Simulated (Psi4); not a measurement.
# I2 (iodine) at PBE0/def2-TZVPP (core potential)

What is the vertical singlet–triplet gap of I2 (iodine) at PBE0/def2-TZVPP (core potential)? 

The results are computed with Psi4 1.11.

2 further runs of the same task are left out: 1 that didn't finish, 1 set aside as unsound or not needed.

### 1 The structure to begin with

I2 has 2 atoms, charge 0, and is taken as a singlet. As SMILES, `II`. The shape is that of a PBE0-D4/def2-TZVP optimisation.

Bond lengths: I1–I2 2.656 Å.

### 2 The energy at PBE0/def2-TZVPP (core potential)

i2.xyz

```xyz
2
I2
I      0.000000     0.000000     0.004660
I      0.000000     0.000000     2.660350
```

i2.py

```python
import psi4

psi4.set_memory('1600 MB')
psi4.set_num_threads(1)
psi4.core.set_output_file('output.dat', False)

with open('i2.xyz') as f:
    atoms = ''.join(f.readlines()[2:])
molecule = psi4.geometry('0 1\n' + atoms + 'symmetry c1\nno_reorient\nno_com')

options = {'puream': True, 'e_convergence': 1e-09, 'd_convergence': 1e-08, 'scf_type': 'pk', 'dft_radial_points': 99, 'dft_spherical_points': 590}
psi4.set_options(options)

result = psi4.energy('pbe0/def2-TZVPP')
print(f'pbe0/def2-TZVPP energy: {result:.10f} Eh')
for k, v in sorted(psi4.core.scalar_variables().items()):
    print(f'{k:45s} {v:18.10f}')
```

On the command line:

```
python i2.py
```

output.dat:

```text
[...]
    !!!  WARNING: ECP capability is in beta. Please check occupations closely.  !!!
[...]
  Running in c1 symmetry.
[...]
  Nuclear repulsion =  124.538540518189222
[...]
  Multiplicity = 1
[...]
  Nalpha       = 25
  Nbeta        = 25
[...]
    Number of basis functions: 100
[...]
   @RKS iter   1:  -595.15818668977067   -4.39336e+00   9.34782e-03 DIIS/ADIIS
[...]
   @RKS iter   9:  -595.46050804326512   -7.95808e-13   2.35862e-09 DIIS
[...]
    Orbital Energies [Eh]
    ---------------------
    Doubly Occupied:
       1A     -6.930057     2A     -6.930048     3A     -4.947695
       4A     -4.947498     5A     -4.931734     6A     -4.931734
       7A     -4.931718     8A     -4.931718     9A     -1.976247
      10A     -1.971331    11A     -1.969479    12A     -1.969479
      13A     -1.968044    14A     -1.968044    15A     -1.955200
      16A     -1.955199    17A     -1.955082    18A     -1.955081
      19A     -0.773823    20A     -0.680800    21A     -0.391940
      22A     -0.335973    23A     -0.335973    24A     -0.269824
      25A     -0.269824
[...]
  @RKS Final Energy:  -595.46050804326512
   => Energetics <=
    Nuclear Repulsion Energy =            124.5385405181892224
    One-Electron Energy =               -1284.0106637462135950
    Two-Electron Energy =                 597.9046538963422108
    DFT Exchange-Correlation Energy =     -33.8930387115828964
    Empirical Dispersion Energy =           0.0000000000000000
    VV10 Nonlocal Energy =                  0.0000000000000000
    Total Energy =                       -595.4605080432651221
[...]
 Multipole Moments:
 ------------------------------------------------------------------------------------
     Multipole            Electronic (a.u.)      Nuclear  (a.u.)        Total (a.u.)
 ------------------------------------------------------------------------------------
 L = 1.  Multiply by 2.5417464519 to convert [e a0] to [Debye]
 Dipole X            :         -0.0000000            0.0000000           -0.0000000
 Dipole Y            :          0.0000000            0.0000000            0.0000000
 Dipole Z            :       -125.9034755          125.9034755           -0.0000000
 Magnitude           :                                                    0.0000000
[...]
```

On the terminal:

```text
pbe0/def2-TZVPP energy: -595.4605080433 Eh
CURRENT ENERGY                                   -595.4605080433
CURRENT REFERENCE ENERGY                         -595.4605080433
DD SOLVATION ENERGY                                 0.0000000000
DFT FUNCTIONAL TOTAL ENERGY                      -595.4605080433
DFT TOTAL ENERGY                                 -595.4605080433
DFT VV10 ENERGY                                     0.0000000000
DFT XC ENERGY                                     -33.8930387116
GRID ELECTRONS ALPHA                               24.9999997732
GRID ELECTRONS BETA                                24.9999997732
GRID ELECTRONS TOTAL                               49.9999995464
NUCLEAR REPULSION ENERGY                          124.5385405182
ONE-ELECTRON ENERGY                             -1284.0106637462
PCM POLARIZATION ENERGY                             0.0000000000
PE ENERGY                                           0.0000000000
SCF ITERATION ENERGY                             -595.4605080433
SCF ITERATIONS                                      9.0000000000
SCF TOTAL ENERGY                                 -595.4605080433
TWO-ELECTRON ENERGY                               597.9046538963
XC GRID RADIAL POINTS                              99.0000000000
XC GRID SPHERICAL POINTS                          590.0000000000
XC GRID TOTAL POINTS                           103340.0000000000
```

Wall time 7.5 s (1 thread of Intel Xeon Platinum 8375C at 2.90GHz (Ice Lake), shared host); peak memory 0.62 GiB.

### 3 The triplet: energy and gradient at UPBE0/def2-TZVPP (core potential)

job.json

```json
{
 "schema_name": "qcschema_input",
 "schema_version": 1,
 "molecule": {
  "schema_name": "qcschema_molecule",
  "schema_version": 2,
  "symbols": ["I", "I"],
  "geometry": [0.0, 0.0, 0.00880612, 0.0, 0.0, 5.0273329],
  "molecular_charge": 0,
  "molecular_multiplicity": 3,
  "fix_symmetry": "c1",
  "fix_com": true,
  "fix_orientation": true
 },
 "driver": "gradient",
 "model": {
  "method": "pbe0",
  "basis": "def2-TZVPP"
 },
 "keywords": {
  "reference": "uks",
  "puream": true,
  "e_convergence": 1e-09,
  "d_convergence": 1e-08,
  "scf_type": "pk",
  "dft_radial_points": 99,
  "dft_spherical_points": 590,
  "maxiter": 100,
  "scf_properties": ["LOWDIN_CHARGES", "MULLIKEN_CHARGES", "MAYER_INDICES"]
 }
}
```

On the command line:

```
psi4 --qcschema job.json -n 1 --memory 1600MB
```

stdout:

```text
[...]
    !!!  WARNING: ECP capability is in beta. Please check occupations closely.  !!!
[...]
  Running in c1 symmetry.
[...]
  Nuclear repulsion =  124.538540372200615
[...]
  Multiplicity = 3
[...]
  Nalpha       = 26
  Nbeta        = 24
[...]
    Number of basis functions: 100
[...]
   @UKS iter   1:  -595.08024218982393   -4.31472e+00   9.46948e-03 DIIS/ADIIS
[...]
   @UKS iter  10:  -595.39507587833452   -3.29692e-12   2.61439e-09 DIIS
[...]
   @S^2 Observed:                2.006568867E+00
[...]
  @UKS Final Energy:  -595.39507587833452
   => Energetics <=
    Nuclear Repulsion Energy =            124.5385403722006146
    One-Electron Energy =               -1284.0170920404334538
    Two-Electron Energy =                 597.9872504552357668
    DFT Exchange-Correlation Energy =     -33.9037746653375862
    Empirical Dispersion Energy =           0.0000000000000000
    VV10 Nonlocal Energy =                  0.0000000000000000
    Total Energy =                       -595.3950758783345236
[...]
 Multipole Moments:
 ------------------------------------------------------------------------------------
     Multipole            Electronic (a.u.)      Nuclear  (a.u.)        Total (a.u.)
 ------------------------------------------------------------------------------------
 L = 1.  Multiply by 2.5417464519 to convert [e a0] to [Debye]
 Dipole X            :         -0.0000000            0.0000000           -0.0000000
 Dipole Y            :         -0.0000000            0.0000000           -0.0000000
 Dipole Z            :       -125.9034755          125.9034755           -0.0000000
 Magnitude           :                                                    0.0000000
[...]
  Mulliken Charges: (a.u.)
   Center  Symbol    Alpha    Beta     Spin     Total
       1     I    13.00000 12.00000  1.00000  0.00000
       2     I    13.00000 12.00000  1.00000 -0.00000
   Total alpha = 26.00000, Total beta = 24.00000, Total charge = -0.00000
  Lowdin Charges: (a.u.)
   Center  Symbol    Alpha    Beta     Spin     Total
       1     I    13.00000 12.00000  1.00000  0.00000
       2     I    13.00000 12.00000  1.00000 -0.00000
  Total alpha = 26.00000, Total beta = 24.00000, Total charge = -0.00000
[...]
  -Total Gradient:
     Atom            X                  Y                   Z
    ------   -----------------  -----------------  -----------------
       1       -0.000000000001    -0.000000000076     0.062059552602
       2        0.000000000001     0.000000000076    -0.062059552602
[...]
```

The result, in JSON:

```text
{
 "driver": "gradient",
 "model": {
  "method": "pbe0",
  "basis": "def2-TZVPP"
 },
 "success": true,
 "return_result": [-1.3739155740290193e-12, -7.603346068659839e-11, 0.06205955260198055, 1.4262282878858932e-12, 7.617648243339876e-11, -0.062059552601780615],
 "properties": {
  "calcinfo_nbasis": 100,
  "calcinfo_nmo": 100,
  "calcinfo_nalpha": 26,
  "calcinfo_nbeta": 24,
  "calcinfo_natom": 2,
  "nuclear_repulsion_energy": 124.53854037220061,
  "return_energy": -595.3950758783345,
  "return_gradient": [-1.3739155740290193e-12, -7.603346068659839e-11, 0.06205955260198055, 1.4262282878858932e-12, 7.617648243339876e-11, -0.062059552601780615],
  "scf_one_electron_energy": -1284.0170920404335,
  "scf_two_electron_energy": 597.9872504552358,
  "scf_xc_energy": -33.903774665337586,
  "scf_dipole_moment": [-2.1926461772108182e-10, -7.375134178158238e-13, -1.4409806681214832e-10],
  "scf_total_energy": -595.3950758783345,
  "scf_total_gradient": [-1.3739155740290193e-12, -7.603346068659839e-11, 0.06205955260198055, 1.4262282878858932e-12, 7.617648243339876e-11, -0.062059552601780615],
  "scf_iterations": 10
 }
}
```

Wall time 21 s (1 thread of Intel Xeon Platinum 8375C at 2.90GHz (Ice Lake), shared host); peak memory 0.63 GiB.

### 4 What came out

Level: PBE0/def2-TZVPP (core potential).

| quantity | value |
| --- | --- |
| singlet: total energy | -595.46051 Eh |
| singlet: dipole moment | 0.00 D |
| singlet: HOMO energy | -7.34 eV |
| singlet: LUMO energy | -3.59 eV |
| singlet: HOMO–LUMO gap | 3.75 eV |
| triplet: total energy | -595.39508 Eh |
| triplet: dipole moment | 0.00 D |
| triplet: HOMO energy (highest over α and β) | -5.58 eV |
| triplet: LUMO energy (lowest over α and β) | -5.39 eV |
| triplet: ⟨S²⟩ | 2.007 |
| triplet: largest force on an atom | 3.191 eV/Å |
| vertical energy of the triplet above the singlet | 1.780 eV |

**Reading.** At this shape the triplet lies 1.78 eV (172 kJ/mol) above the singlet.
